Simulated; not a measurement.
# NaTe: one candidate of a structure search, part 2 of 4

Aim: relax a trial structure of NaTe and see where it ends.

DFT PBE, scalar-relativistic, plane waves, PAW. The steps go on from the part before.

## Step 3: A loose first relaxation

input.yaml

```yaml
crystal:
  lattice:
    - [3.31749702, 0.0, 0.0]
    - [0.0, 4.30275688, 0.0]
    - [0.0, 0.0, 7.31426593]
  atoms:
    - { symbol: Na, position: [0.0, 0.5, 0.9527] }
    - { symbol: Na, position: [0.5, 0.0, 0.0473] }
    - { symbol: Te, position: [0.0, 0.0, 0.72130002] }
    - { symbol: Te, position: [0.5, 0.5, 0.27869998] }
basis:
  ecutwfc: 420
kpoints:
  mp_grid: { grid: [6, 4, 4] }
hamiltonian:
  xc: pbe
scf:
  occupations: { method: gaussian, width: 0.1 }
  lower_state_search: "off"
output:
  forces: true
  stress: true
  eigenvalues: true
relax:
  adjacent_minimum: "off"
  f_tol: 0.04
  max_steps: 70
  cell: { stress_tol: 0.4 }
```

Launch:

```sh
$ dft run input.yaml --threads 1 --pin off --max-ram 2048MiB --backend cpu --events-out ev --progress --plain --runs-dir out
```

The log of the run:

```text
Warning: RAYON_NUM_THREADS=1 ignored (pool sized by the plan → 1); use --threads N
Engine: dft, aarch64-unknown-linux-gnu
Pseudopotentials: kind: paw
Pseudopotential: Na, paw, valence charge 9, recommended cutoff 420 eV (normal), Na.paw
Pseudopotential: Te, paw, valence charge 16, recommended cutoff 420 eV (normal), Te.paw
Functional definition: PBE
  parameter kappa = 0.804
  parameter beta = 0.06672455060314922
  exchange = pbe_x(kappa = kappa, mu = beta*pi^2/3)
  correlation = pbe_c(beta = beta)
Crystal: 4 atoms, lattice volume = 104.407 Å³
Basis set: ecut = 420 eV, 2041 PW (Γ), exchange–correlation on 48×60×100 points (8 copies of the dense FFT grid, shifted against one another)
Bands: 30, of which v1, the nominal top of the filled ones, is band 25 counted from 1 (24 counted from 0)
Symmetry: 8 space group operations
Space group: Pmmn (ITA 59), of the structure as read, at distance tolerance 4.7e-5 Å
k-points: 36 of 96
Non-local potential: Na, projectors of the file, l = 0: 3, l = 1: 2, l = 2: 1
Non-local potential: Te, projectors of the file, l = 0: 2, l = 1: 2, l = 2: 2, l = 3: 2
PAW form: soft (Blöchl's): semilocal exchange-correlation on the pseudo side does not see the compensation charge
PAW one-centre angular grid: Na, 110 points (default); XC on 64 Gauss nodes
PAW one-centre angular grid: Te, 590 points (default); XC on 64 Gauss nodes
Initial density: superposition of atomic densities (neutral atoms: chi_scale 0, normalization atom), corrected by the library's trained network
Initial wavefunctions: pseudopotential atomic-orbital guess
Functional: x = pbe(κ = 0.804, μ = 0.2195149727645171), c = pbe(β = 0.06672455060314922)
SCF iter   1: F=—  HF=-16932.760745 eV  |F-HF|=—  |Δ(HF+E_count)|=         —  Δρ=3.66e-3  dr2=2.88e-2  ethr=1.77e-3  ⟨swp⟩=6.6  Hψ=4674  notcnv=0
preconditioner: auto → LDOS  [metal: Δε(μ)=0.029 eV  Ē_g=8.595 eV  σ=0.100 eV  W_gap=0.16  n_scr=24 (ndim 8)  ℏωp=13.6 eV  f_vac=0.043  D(μ)=2.20/eV (n_scr^D=12)  β→1.0]
SCF iter   2: F=—  HF=-16932.753420 eV  |F-HF|=—  |Δ(HF+E_count)|=   7.33e-3  Δρ=2.44e-3  dr2=1.17e-2  ethr=5.77e-5  ⟨swp⟩=2.0  Hψ=2337  notcnv=0  defer=10
SCF iter   3: F=—  HF=-16932.751201 eV  |F-HF|=—  |Δ(HF+E_count)|=   2.22e-3  Δρ=6.10e-4  dr2=5.15e-4  ethr=2.34e-5  ⟨swp⟩=2.0  Hψ=1891  notcnv=0  defer=10
SCF iter   4: F=—  HF=-16932.751182 eV  |F-HF|=—  |Δ(HF+E_count)|=   1.83e-5  Δρ=2.06e-4  dr2=4.07e-5  ethr=1.03e-6  ⟨swp⟩=2.0  Hψ=1891  notcnv=0  defer=10
SCF iter   5: F=—  HF=-16932.751090 eV  |F-HF|=—  |Δ(HF+E_count)|=   9.30e-5  Δρ=6.02e-5  dr2=2.80e-6  ethr=8.14e-8  ⟨swp⟩=2.0  Hψ=1892  notcnv=0  defer=10
SCF iter   6: F=-16932.751093 eV  HF=-16932.751092 eV  |F-HF|=7.03e-8  |Δ(HF+E_count)|=   2.96e-6  Δρ=1.27e-5  dr2=9.55e-8  ethr=2.00e-10  ⟨swp⟩=6.0  Hψ=5424  notcnv=0
SCF 1 converged in 6 iterations: F = -16932.751093 eV  dr2 = 9.55e-8
relax step   1: F+E_penalty+E_count = -16932.75109254 eV  Δ(F+E_penalty+E_count) = +0.000e0 eV  max|allowed force component| = 1.810e0 eV/Å  Δτ_max = 0.0000 Å  P = +10.595 GPa  Ω = 104.407 Å³  (6 SCF iters, dr2 threshold 1.00e-7 eV, accepted)
Crystal: 4 atoms, lattice volume = 112.540 Å³
Basis set: ecut = 420 eV, 2261 PW (Γ), exchange–correlation on 48×60×100 points (8 copies of the dense FFT grid, shifted against one another)
Initial density: handed on by an earlier stage of this run
Initial wavefunctions: those handed on with the density
iter 1 solved again at ethr=1.94e-4 eV; its pass at ethr=3.10e-3 eV (dr2=9.71e-2 eV) is discarded
SCF iter   1: F=—  HF=-16933.656579 eV  |F-HF|=—  |Δ(HF+E_count)|=         —  Δρ=7.95e-3  dr2=9.67e-2  ethr=1.94e-4  ⟨swp⟩=1.4  Hψ=5985  notcnv=0
preconditioner: auto → LDOS  [metal: Δε(μ)=0.084 eV  Ē_g=8.254 eV  σ=0.100 eV  W_gap=0.44  n_scr=24 (ndim 8)  ℏωp=13.1 eV  f_vac=0.043  D(μ)=2.34/eV (n_scr^D=12)  β→1.0]
SCF iter   2: F=—  HF=-16933.631854 eV  |F-HF|=—  |Δ(HF+E_count)|=   2.47e-2  Δρ=3.63e-3  dr2=1.46e-2  ethr=1.93e-4  ⟨swp⟩=2.3  Hψ=2105  notcnv=0
SCF iter   3: F=—  HF=-16933.627102 eV  |F-HF|=—  |Δ(HF+E_count)|=   4.75e-3  Δρ=9.49e-4  dr2=8.26e-4  ethr=2.92e-5  ⟨swp⟩=2.0  Hψ=1920  notcnv=0
SCF iter   4: F=—  HF=-16933.626878 eV  |F-HF|=—  |Δ(HF+E_count)|=   2.23e-4  Δρ=2.25e-4  dr2=9.84e-5  ethr=1.65e-6  ⟨swp⟩=2.0  Hψ=1982  notcnv=0
SCF iter   5: F=—  HF=-16933.626839 eV  |F-HF|=—  |Δ(HF+E_count)|=   3.90e-5  Δρ=6.20e-5  dr2=5.09e-6  ethr=1.97e-7  ⟨swp⟩=2.8  Hψ=1888  notcnv=0
SCF iter   6: F=—  HF=-16933.626841 eV  |F-HF|=—  |Δ(HF+E_count)|=   1.98e-6  Δρ=2.15e-5  dr2=4.02e-7  ethr=1.02e-8  ⟨swp⟩=2.4  Hψ=1956  notcnv=0
SCF iter   7: F=-16933.626841 eV  HF=-16933.626841 eV  |F-HF|=1.96e-8  |Δ(HF+E_count)|=   1.56e-7  Δρ=4.95e-6  dr2=2.64e-8  ethr=8.00e-10  ⟨swp⟩=6.1  Hψ=4352  notcnv=0
SCF 2 converged in 7 iterations: F = -16933.626841 eV  dr2 = 2.64e-8
relax step   2: F+E_penalty+E_count = -16933.62684137 eV  Δ(F+E_penalty+E_count) = -8.757e-1 eV  max|allowed force component| = 3.092e-1 eV/Å  Δτ_max = 0.1417 Å  P = +3.997 GPa  Ω = 112.540 Å³  energy of the carried Pulay correction = -8.805e-4 eV  (7 SCF iters, dr2 threshold 4.00e-7 eV, accepted)
Crystal: 4 atoms, lattice volume = 115.002 Å³
Basis set: ecut = 420 eV, 2245 PW (Γ), exchange–correlation on 48×60×100 points (8 copies of the dense FFT grid, shifted against one another)
iter 1 solved again at ethr=2.20e-4 eV; its pass at ethr=3.10e-3 eV (dr2=1.10e-1 eV) is discarded
SCF iter   1: F=—  HF=-16934.044920 eV  |F-HF|=—  |Δ(HF+E_count)|=         —  Δρ=6.85e-3  dr2=1.09e-1  ethr=2.20e-4  ⟨swp⟩=1.3  Hψ=5660  notcnv=0
preconditioner: auto → Resta (q_TF=auto, 2.375 Å⁻¹)  ε∞=3.5  [insulator: Δε(μ)=0.283 eV  Ē_g=8.263 eV  σ=0.100 eV  W_gap=0.95  n_scr=24 (ndim 8)  ℏωp=13.0 eV  f_vac=0.059  D(μ)=0.14/eV (n_scr^D=0)  ε∞_Penn≈3.5]
SCF iter   2: F=—  HF=-16934.019360 eV  |F-HF|=—  |Δ(HF+E_count)|=   2.56e-2  Δρ=3.31e-3  dr2=1.09e-2  ethr=2.19e-4  ⟨swp⟩=2.0  Hψ=1377  notcnv=0
SCF iter   3: F=—  HF=-16934.016687 eV  |F-HF|=—  |Δ(HF+E_count)|=   2.67e-3  Δρ=9.59e-4  dr2=7.75e-4  ethr=2.19e-5  ⟨swp⟩=2.2  Hψ=1344  notcnv=0
SCF iter   4: F=—  HF=-16934.016675 eV  |F-HF|=—  |Δ(HF+E_count)|=   1.14e-5  Δρ=1.16e-4  dr2=1.87e-5  ethr=1.55e-6  ⟨swp⟩=2.0  Hψ=1522  notcnv=0
SCF iter   5: F=—  HF=-16934.016879 eV  |F-HF|=—  |Δ(HF+E_count)|=   2.03e-4  Δρ=3.90e-5  dr2=2.78e-6  ethr=3.74e-8  ⟨swp⟩=2.5  Hψ=1729  notcnv=0
SCF iter   6: F=-16934.016882 eV  HF=-16934.016882 eV  |F-HF|=2.69e-8  |Δ(HF+E_count)|=   3.02e-6  Δρ=1.52e-5  dr2=2.84e-7  ethr=8.00e-10  ⟨swp⟩=4.9  Hψ=5434  notcnv=0
SCF 3 converged in 6 iterations: F = -16934.016882 eV  dr2 = 2.84e-7
relax step   3: F+E_penalty+E_count = -16934.01688166 eV  Δ(F+E_penalty+E_count) = -3.900e-1 eV  max|allowed force component| = 3.823e-1 eV/Å  Δτ_max = 0.0666 Å  P = +3.527 GPa  Ω = 115.002 Å³  energy of the carried Pulay correction = -1.134e-3 eV  (6 SCF iters, dr2 threshold 4.00e-7 eV, accepted)
[... from here on, the SCF cycles and remarks between the steps are left out ...]
relax step   4: F+E_penalty+E_count = -16934.32340984 eV  Δ(F+E_penalty+E_count) = -3.065e-1 eV  max|allowed force component| = 3.167e-1 eV/Å  Δτ_max = 0.0778 Å  P = +2.312 GPa  Ω = 119.102 Å³  energy of the carried Pulay correction = -1.544e-3 eV  (6 SCF iters, dr2 threshold 4.00e-7 eV, accepted)
relax step   5: F+E_penalty+E_count = -16934.52859782 eV  Δ(F+E_penalty+E_count) = -2.052e-1 eV  max|allowed force component| = 2.181e-1 eV/Å  Δτ_max = 0.0860 Å  P = +0.996 GPa  Ω = 124.094 Å³  energy of the carried Pulay correction = -2.024e-3 eV  (7 SCF iters, dr2 threshold 4.00e-7 eV, accepted)
relax step   6: F+E_penalty+E_count = -16934.64701843 eV  Δ(F+E_penalty+E_count) = -1.184e-1 eV  max|allowed force component| = 1.041e-1 eV/Å  Δτ_max = 0.1270 Å  P = +0.079 GPa  Ω = 126.257 Å³  energy of the carried Pulay correction = -2.225e-3 eV  (7 SCF iters, dr2 threshold 4.00e-7 eV, accepted)
relax step   7: F+E_penalty+E_count = -16934.67223513 eV  Δ(F+E_penalty+E_count) = -2.522e-2 eV  max|allowed force component| = 1.626e-2 eV/Å  Δτ_max = 0.1463 Å  P = +0.468 GPa  Ω = 120.598 Å³  energy of the carried Pulay correction = -1.690e-3 eV  (6 SCF iters, dr2 threshold 4.00e-7 eV, accepted)
relax step   8: F+E_penalty+E_count = -16934.67999149 eV  Δ(F+E_penalty+E_count) = -7.756e-3 eV  max|allowed force component| = 5.729e-2 eV/Å  Δτ_max = 0.0723 Å  P = -0.547 GPa  Ω = 119.521 Å³  energy of the carried Pulay correction = -1.585e-3 eV  (5 SCF iters, dr2 threshold 4.00e-7 eV, accepted)
relax step   9: F+E_penalty+E_count = -16934.68338285 eV  Δ(F+E_penalty+E_count) = -3.391e-3 eV  max|allowed force component| = 1.132e-2 eV/Å  Δτ_max = 0.0149 Å  P = -0.067 GPa  Ω = 117.979 Å³  energy of the carried Pulay correction = -1.433e-3 eV  (5 SCF iters, dr2 threshold 4.00e-7 eV, accepted)
relax step  10: F+E_penalty+E_count = -16934.68419881 eV  Δ(F+E_penalty+E_count) = -8.160e-4 eV  max|allowed force component| = 1.208e-2 eV/Å  Δτ_max = 0.0282 Å  P = +0.027 GPa  Ω = 116.675 Å³  energy of the carried Pulay correction = -1.303e-3 eV  (7 SCF iters, accepted)
relax step  11: F+E_penalty+E_count = -16934.84077299 eV  Δ(F+E_penalty+E_count) = -1.566e-1 eV  max|allowed force component| = 1.151e-2 eV/Å  Δτ_max = 0.0000 Å  P = +1.849 GPa  Ω = 116.675 Å³  stress off target by 4.97e0 GPa  SCF on the basis re-selected at this cell (its energy is not comparable with the rows above)  (6 SCF iters)
relax step  12: F+E_penalty+E_count = -16934.96511088 eV  Δ(F+E_penalty+E_count) = -1.243e-1 eV  max|allowed force component| = 9.024e-2 eV/Å  Δτ_max = 0.1204 Å  P = +1.298 GPa  Ω = 116.731 Å³  energy of the carried Pulay correction = +1.052e-5 eV  (6 SCF iters, dr2 threshold 4.00e-7 eV, accepted)
relax step  13: F+E_penalty+E_count = -16935.07812502 eV  Δ(F+E_penalty+E_count) = -1.130e-1 eV  max|allowed force component| = 1.555e-1 eV/Å  Δτ_max = 0.1162 Å  P = +0.619 GPa  Ω = 116.952 Å³  energy of the carried Pulay correction = +7.076e-6 eV  (6 SCF iters, dr2 threshold 4.00e-7 eV, accepted)
relax step  14: F+E_penalty+E_count = -16935.19510962 eV  Δ(F+E_penalty+E_count) = -1.170e-1 eV  max|allowed force component| = 1.149e-1 eV/Å  Δτ_max = 0.1954 Å  P = +0.405 GPa  Ω = 114.842 Å³  energy of the carried Pulay correction = +2.087e-4 eV  (6 SCF iters, dr2 threshold 4.00e-7 eV, accepted)
relax step  15: F+E_penalty+E_count = -16935.26335125 eV  Δ(F+E_penalty+E_count) = -6.824e-2 eV  max|allowed force component| = 1.062e-1 eV/Å  Δτ_max = 0.1620 Å  P = +0.092 GPa  Ω = 115.388 Å³  energy of the carried Pulay correction = +1.768e-4 eV  (6 SCF iters, dr2 threshold 4.00e-7 eV, accepted)
relax step  16: F+E_penalty+E_count = -16935.27379675 eV  Δ(F+E_penalty+E_count) = -1.045e-2 eV  max|allowed force component| = 1.391e-2 eV/Å  Δτ_max = 0.1931 Å  P = -0.725 GPa  Ω = 119.557 Å³  energy of the carried Pulay correction = -1.938e-4 eV  (6 SCF iters, dr2 threshold 4.00e-7 eV, accepted)
relax step  17: F+E_penalty+E_count = -16935.28895121 eV  Δ(F+E_penalty+E_count) = -1.515e-2 eV  max|allowed force component| = 4.395e-3 eV/Å  Δτ_max = 0.0320 Å  P = +0.005 GPa  Ω = 115.964 Å³  energy of the carried Pulay correction = +1.429e-4 eV  (5 SCF iters, dr2 threshold 4.00e-7 eV, accepted)
Basis set: ecut = 420 eV, 2273 PW (Γ), exchange–correlation on 48×90×80 points (8 copies of the dense FFT grid, shifted against one another)
iter 1 solved again at ethr=3.43e-7 eV; its pass at ethr=3.10e-3 eV (dr2=1.72e-4 eV) is discarded
SCF iter   1: F=—  HF=-16935.289617 eV  |F-HF|=—  |Δ(HF+E_count)|=         —  Δρ=6.36e-4  dr2=2.71e-5  ethr=3.43e-7  ⟨swp⟩=3.4  Hψ=7291  notcnv=0
preconditioner: auto → Resta (q_TF=auto, 2.371 Å⁻¹)  ε∞=3.4  [insulator: Δε(μ)=0.860 eV  Ē_g=8.407 eV  σ=0.100 eV  W_gap=1.00  n_scr=26 (ndim 8)  ℏωp=12.9 eV  f_vac=0.013  D(μ)=0.00/eV (n_scr^D=0)  ε∞_Penn≈3.4]
SCF iter   2: F=—  HF=-16935.294680 eV  |F-HF|=—  |Δ(HF+E_count)|=   5.06e-3  Δρ=3.18e-4  dr2=5.92e-6  ethr=5.42e-8  ⟨swp⟩=2.0  Hψ=1980  notcnv=0
SCF iter   3: F=—  HF=-16935.296346 eV  |F-HF|=—  |Δ(HF+E_count)|=   1.67e-3  Δρ=6.36e-5  dr2=3.65e-7  ethr=1.18e-8  ⟨swp⟩=2.0  Hψ=1980  notcnv=0
SCF iter   4: F=—  HF=-16935.296410 eV  |F-HF|=—  |Δ(HF+E_count)|=   6.42e-5  Δρ=4.70e-6  dr2=1.15e-8  ethr=7.30e-10  ⟨swp⟩=2.0  Hψ=1980  notcnv=0
SCF iter   5: F=-16935.296410 eV  HF=-16935.296410 eV  |F-HF|=2.99e-9  |Δ(HF+E_count)|=   2.49e-7  Δρ=7.35e-7  dr2=8.67e-10  ethr=5.12e-12  ⟨swp⟩=6.1  Hψ=4222  notcnv=0
SCF 18 converged in 5 iterations: F = -16935.296410 eV  dr2 = 8.67e-10
relax step  18: F+E_penalty+E_count = -16935.29641012 eV  Δ(F+E_penalty+E_count) = -7.459e-3 eV  max|allowed force component| = 4.428e-3 eV/Å  Δτ_max = 0.0000 Å  P = +0.143 GPa  Ω = 115.964 Å³  stress off target by 3.94e-1 GPa  SCF on the basis re-selected at this cell (its energy is not comparable with the rows above)  (5 SCF iters)
basis re-selected at this cell: Δ(F+E_penalty+E_count) = -7.459e-3 eV, ΔP = +0.138 GPa vs the last step (what re-selecting the basis moved, of the pressure what is left beyond the Pulay correction that the steps carried, after the strain that the cell walked since its last selection, with what the two solves' SCF thresholds leave and, on support functions, any second-order correction that the steps lacked; it is no measure of the basis error at this ecutwfc). The dense FFT grid was sized anew with the basis: this SCF ran on 24×45×40 points, the steps before it on 24×40×48, so part of this shift can come from that change (see relax.cell in the input reference). This SCF's stress stands 3.94e-1 GPa from its target on what of the cell is left free (relax.cell.stress_tol is 4.00e-1 GPa) and its largest allowed force component is 4.43e-3 eV/Å (relax.f_tol is 4.00e-2 eV/Å): within both
SCF converged after 5 iterations
Free energy (F): -16935.296410 eV
Harris-Foulkes:  -16935.296410 eV  (|F-HF|=2.99e-9)
Internal energy: -16935.296410 eV  (E = F + TS)
E sigma→0 (E₀):  -16935.296410 eV
Fermi energy:    6.161668 eV
--- Per-component energies (eV) ---
  E_band       = -982.224805
  E_kinetic    = 602.867061
  E_local      = -5188.221254  (includes V_loc(G=0)·N_el)
  E_nonlocal   = -389.840713
  E_hartree    = 2571.427171
  E_xc         = -326.996716
  E_vxc        = -309.088627  (∫ρ·V_xc dr)
  E_paw        = -9851.622633  (= ΣΔE_a)
  E_vpaw       = -840.795341  (= ΣTr[D̂ρ^β])
  E_aug_tail   = -0.000406  (compensation charges beyond the density's cutoff)
  E_ewald      = -4352.908921
  E_smearing   = -0.000000  (= −TS)
  E_closure    = 0.000000  (closes the sum)
  Σ components = -16935.296410   (vs F -16935.296410, Δ=0.00e0)
--- Forces (eV/Å), atoms counted from 1 ---
  atom   1  Na    -0.00000000    -0.00000000    -0.00442840
  atom   2  Na     0.00000000     0.00000000     0.00442840
  atom   3  Te     0.00000000    -0.00000000     0.00314368
  atom   4  Te    -0.00000000     0.00000000    -0.00314368
  max |Σ_I F_I| component: 0.00e0 eV/Å
--- Stress (GPa, compression-positive) ---
        0.044585       0.000000       0.000000
        0.000000       0.394062       0.000000
        0.000000       0.000000      -0.010815
  P = ⅓ Tr σ = 0.1426 GPa (1.426 kbar)
--- Band table (eV; the first three rows and the last of 36) ---
  k-point 0: bands = ["-46.0986", "-46.0985", "-30.4312", "-30.4312", "-30.3008", "-30.3006", "-30.2782", "-30.2780", "-30.0439", "-30.0436", "-30.0386", "-30.0374", "-18.0153", "-18.0149", "-18.0042", "-18.0012", "-17.9913", "-17.9874", "-5.5781", "-5.0863", "2.7309", "2.8986", "4.3419", "4.7256", "7.4068", "7.5404", "9.4563", "9.8507", "9.9606", "14.3229"]
  k-point 1: bands = ["-46.0986", "-46.0985", "-30.4312", "-30.4312", "-30.3008", "-30.3007", "-30.2782", "-30.2780", "-30.0439", "-30.0436", "-30.0384", "-30.0376", "-18.0153", "-18.0150", "-18.0041", "-18.0019", "-17.9907", "-17.9879", "-5.4958", "-5.1452", "2.8046", "2.9371", "3.6951", "4.2915", "8.2819", "8.7127", "9.5099", "9.7885", "10.7271", "13.6468"]
  k-point 2: bands = ["-46.0985", "-46.0985", "-30.4312", "-30.4312", "-30.3007", "-30.3007", "-30.2781", "-30.2781", "-30.0438", "-30.0438", "-30.0380", "-30.0380", "-18.0151", "-18.0151", "-18.0033", "-18.0032", "-17.9894", "-17.9892", "-5.3125", "-5.3052", "2.9667", "2.9736", "3.5060", "3.5277", "9.6418", "9.6480", "10.0035", "10.0128", "12.0271", "12.0725"]
  k-point 35: bands = ["-46.0915", "-46.0915", "-30.3473", "-30.3473", "-30.3234", "-30.3234", "-30.3005", "-30.3005", "-30.0417", "-30.0417", "-30.0361", "-30.0361", "-18.1196", "-18.1196", "-17.9895", "-17.9895", "-17.9772", "-17.9772", "-3.0993", "-3.0993", "1.6516", "1.6516", "5.0442", "5.0442", "5.3352", "5.3352", "10.7163", "10.7163", "10.9906", "10.9906"]
--- Relaxed structure (16 steps of the walk, 16 accepted, 2 SCFs on fresh bases) ---
  F+E_penalty+E_count = -16935.29641012 eV   max|allowed force component| = 4.428e-3 eV/Å   (the final SCF, on the basis selected at the relaxed cell)
  cell:  # Å, volume = 115.9636 Å³
    - [3.116232596665121, 0.0, 0.0]
    - [0.0, 6.4276716113575, 0.0]
    - [0.0, 0.0, 5.789463563093554]
  atoms:
    - { symbol: Na, position: [6.522537889103113e-35, 0.5000000000000001, 0.7517476445579669] }
    - { symbol: Na, position: [0.5, 2.1855649921308827e-38, 0.2482523554420331] }
    - { symbol: Te, position: [5.4708814106775355e-36, 2.1855649921308827e-38, 0.7487076220017629] }
    - { symbol: Te, position: [0.5, 0.5000000000000001, 0.25129237799823717] }
```

Wall time 2.1 min (1 thread of Arm Neoverse V1, shared host); peak memory 0.42 GiB.

The steps of the relaxation:

```
step  E - E(step 1) (eV/cell)  largest force component (eV/Å)  pressure (GPa)  volume (Å³)
   1                   0.0000                          1.8103           10.59       104.41
   2                  -0.8757                          0.3092            4.00       112.54
   3                  -1.2658                          0.3823            3.53       115.00
   4                  -1.5723                          0.3167            2.31       119.10
   5                  -1.7775                          0.2181            1.00       124.09
   6                  -1.8959                          0.1041            0.08       126.26
   7                  -1.9211                          0.0163            0.47       120.60
   8                  -1.9289                          0.0573           -0.55       119.52
   9                  -1.9323                          0.0113           -0.07       117.98
  10                  -1.9331                          0.0121            0.03       116.68
  11                  -2.0897                          0.0115            1.85       116.68
  12                  -2.2140                          0.0902            1.30       116.73
  13                  -2.3270                          0.1555            0.62       116.95
  14                  -2.4440                          0.1149            0.41       114.84
  15                  -2.5123                          0.1062            0.09       115.39
  16                  -2.5227                          0.0139           -0.72       119.56
  17                  -2.5379                          0.0044            0.00       115.96
  18                  -2.5453                          0.0044            0.14       115.96
```

Step 1 is the start. Steps 11, 18 each repeat the geometry before them on a plane-wave basis chosen anew, so the energy can jump there without any move.

|  | before | after | change |
| --- | --- | --- | --- |
| a (Å) | 3.317 | 3.116 | -6.1 % |
| b (Å) | 4.303 | 6.428 | +49.4 % |
| c (Å) | 7.314 | 5.789 | -20.8 % |
| volume (Å³/atom) | 26.10 | 28.99 | +11.1 % |
| shortest distance (Å) | 2.737 | 3.116 | +13.8 % |
| space group (0.01 Å) | Pmmn | Pmmn | same |

The run keeps the 8 symmetry operations of the start, so it could not have lowered the symmetry.

(Part 2 of 4 ends here.)
